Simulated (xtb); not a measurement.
# GFN0-xTB run of CH5FSSn (SMILES FC[S][SnH3])

What is the vertical singlet–triplet gap of CH5FSSn at GFN0-xTB? 

Program for the calculation: xtb 6.7.1.

19 further runs of the same task are left out: 19 set aside as unsound or not needed.

### 1 The molecule

CH5FSSn: 9 atoms, total charge 0, spin state singlet. SMILES: `FC[S][SnH3]`. The coordinates come from a PBE0-D4/def2-TZVP relaxation. This is a higher conformer, about 13 kJ/mol above the lowest found by a separate search.

Bond lengths: F1–C2 1.369 Å, C2–S3 1.820 Å, S3–Sn4 2.401 Å, C2–H5 1.093 Å, C2–H6 1.093 Å, Sn4–H7 1.707 Å, Sn4–H8 1.698 Å, Sn4–H9 1.707 Å. Some angles: F1–C2–S3 108.0°, C2–S3–Sn4 98.1°, F1–C2–H5 108.2°, F1–C2–H6 108.3°, S3–C2–H5 110.7°, S3–C2–H6 110.7°, S3–Sn4–H7 108.9°, S3–Sn4–H8 105.2°, S3–Sn4–H9 108.8°, H5–C2–H6 110.8°.

### 2 Energy and gradient at GFN0-xTB

The input, xtb.inp:

```
$chrg 0
$spin 0
$end
```

The input, coord:

```
$coord
      3.639801488642      3.858253828648     -1.367216851167  f
      1.546173915169      2.443793824366     -0.815794768001  c
      2.583444584976     -0.759480929487     -0.117163019727  s
     -1.476254048558     -2.552075131307      0.824109562949  sn
      0.300088508591      2.464958756962     -2.461746222550  h
      0.611893319154      3.283210168925      0.822786754662  h
     -3.372027296782     -2.264458815139     -1.770295433549  h
     -0.891005867761     -5.620990357699      1.554299737505  h
     -2.774873841400     -0.940327719614      3.298705923147  h
$end
```

Launch:

```bash
$ xtb --json --gfn 0 --grad -I xtb.inp -- coord | tee out.txt
```

Output:

```text
* xtb version 6.7.1
[...]
          :  # basis functions                  38          :
[...]
          :  # electrons                        26          :
[...]
 Zeroth order Hamiltonian       ...        0 min,  0.000 sec ( 10.233%)
[...]
         ::                     SUMMARY                     ::
         :::::::::::::::::::::::::::::::::::::::::::::::::::::
         :: total energy             -14.467946809447 Eh    ::
         :: gradient norm              0.033764814909 Eh/a0 ::
         :: HOMO-LUMO gap              4.842346459207 eV    ::
         ::.................................................::
         :: H0 energy                -14.490740917326 Eh    ::
         :: repulsion energy           0.075512691907 Eh    ::
         :: electrostat energy        -0.037914581010 Eh    ::
         :: -> Gsolv                   0.000000000000 Eh    ::
         ::    -> Gsasa                0.000000000000 Eh    ::
         ::    -> Gshift               0.000000000000 Eh    ::
         :: dispersion energy         -0.002105449356 Eh    ::
         :: short-range corr.         -0.012698553661 Eh    ::
         :: add. restraining           0.000000000000 Eh    ::
         :: total charge              -0.000000000000 e     ::
         :::::::::::::::::::::::::::::::::::::::::::::::::::::
[...]
        13        2.0000           -0.4090125             -11.1298 (HOMO)
        14                         -0.2310596              -6.2875 (LUMO)
[...]
     #   Z          covCN         q      C6AA      α(0)
     1   9 f        0.810    -0.230    11.597     3.923
     2   6 c        3.617     0.071    22.119     6.855
     3  16 s        1.877    -0.110   143.064    20.167
     4  50 sn       3.674     0.354   316.981    32.474
     5   1 h        0.924     0.043     2.407     2.426
     6   1 h        0.924     0.043     2.415     2.430
     7   1 h        0.925    -0.058     4.289     3.239
     8   1 h        0.927    -0.054     4.200     3.205
     9   1 h        0.925    -0.058     4.285     3.237
[...]
     #   Z sym  total        # sym  WBO       # sym  WBO       # sym  WBO
 ---------------------------------------------------------------------------
     1   9 f    1.017 --     2 c    0.910
     2   6 c    3.851 --     5 h    0.969     6 h    0.968     3 s    0.966
                             1 f    0.910
     3  16 s    2.227 --     4 sn   0.975     2 c    0.966
     4  50 sn   3.343 --     3 s    0.975     8 h    0.775     9 h    0.771
                             7 h    0.771
     5   1 h    1.008 --     2 c    0.969
     6   1 h    1.007 --     2 c    0.968
     7   1 h    0.993 --     4 sn   0.771
     8   1 h    0.990 --     4 sn   0.775
     9   1 h    0.993 --     4 sn   0.771
 ---------------------------------------------------------------------------
[...]
          | TOTAL ENERGY              -14.467946809447 Eh   |
          | GRADIENT NORM               0.033764814909 Eh/α |
          | HOMO-LUMO GAP               4.842346459207 eV   |
           -------------------------------------------------
[...]
```

Standard error:

```text
normal termination of xtb
```

Run time: 0.029 s. Hardware: 1 thread of Intel Xeon 6975P-C (Granite Rapids), shared host.

### 3 The triplet, same level

The input, .CHRG:

```
0
```

The input, .UHF:

```
2
```

coord is that of step 2.

Launch:

```bash
$ xtb --gfn0 --grad --json -P 1 -- coord > xtb.out
```

Output (excerpt; [...] marks lines left out):

```text
* xtb version 6.7.1
[...]
[WARNING] Please study the warnings concerning your input carefully
-1- prog_main_parseArguments: The use of '--gfn0' is discouraged, please use '--gfn 0' next time
########################################################################
[...]
          :  # basis functions                  38          :
[...]
          :  # electrons                        26          :
[...]
 Zeroth order Hamiltonian       ...        0 min,  0.000 sec ( 10.284%)
[...]
         ::                     SUMMARY                     ::
         :::::::::::::::::::::::::::::::::::::::::::::::::::::
         :: total energy             -14.289993867766 Eh    ::
         :: gradient norm              0.082438921296 Eh/a0 ::
         :: HOMO-LUMO gap              1.116612365816 eV    ::
         ::.................................................::
         :: H0 energy                -14.312787975645 Eh    ::
         :: repulsion energy           0.075512691907 Eh    ::
         :: electrostat energy        -0.037914581010 Eh    ::
         :: -> Gsolv                   0.000000000000 Eh    ::
         ::    -> Gsasa                0.000000000000 Eh    ::
         ::    -> Gshift               0.000000000000 Eh    ::
         :: dispersion energy         -0.002105449356 Eh    ::
         :: short-range corr.         -0.012698553661 Eh    ::
         :: add. restraining           0.000000000000 Eh    ::
         :: total charge              -0.000000000000 e     ::
         :::::::::::::::::::::::::::::::::::::::::::::::::::::
[...]
        14        1.0000           -0.2310596              -6.2875 (HOMO)
        15                         -0.1900248              -5.1708 (LUMO)
[...]
          | TOTAL ENERGY              -14.289993867766 Eh   |
          | GRADIENT NORM               0.082438921296 Eh/α |
          | HOMO-LUMO GAP               1.116612365816 eV   |
           -------------------------------------------------
[...]
```

Standard error:

```text
normal termination of xtb
```

It took 0.025 s on 1 thread of Intel Xeon 6975P-C (Granite Rapids), shared host.

### 4 Outcome

Level: GFN0-xTB.

| quantity | value |
| --- | --- |
| singlet: total energy | -14.46795 Eh |
| singlet: dipole moment | 2.96 D |
| singlet: HOMO energy | -11.13 eV |
| singlet: LUMO energy | -6.29 eV |
| singlet: HOMO–LUMO gap | 4.84 eV |
| singlet: dispersion energy | -5.53 kJ/mol |
| singlet: largest force on an atom | 0.753 eV/Å |
| singlet: mean polarisability (D4 model) | 78.0 bohr³ |
| triplet: total energy | -14.28999 Eh |
| triplet: dipole moment | 0.94 D |
| triplet: HOMO energy (partly filled) | -6.29 eV |
| triplet: LUMO energy | -5.17 eV |
| triplet: dispersion energy | -5.53 kJ/mol |
| triplet: largest force on an atom | 3.291 eV/Å |
| triplet: mean polarisability (D4 model) | 78.0 bohr³ |
| vertical energy of the triplet above the singlet | 4.842 eV |

In words: The method runs without spin polarisation, so open shells lack the exchange term that lowers high spin: such gaps come out too high and can have the wrong sign. The largest force (singlet) is 0.75 eV/Å: the shape isn't a stationary point for this species at this level. At this shape the triplet lies 4.84 eV (112 kcal/mol) above the singlet.
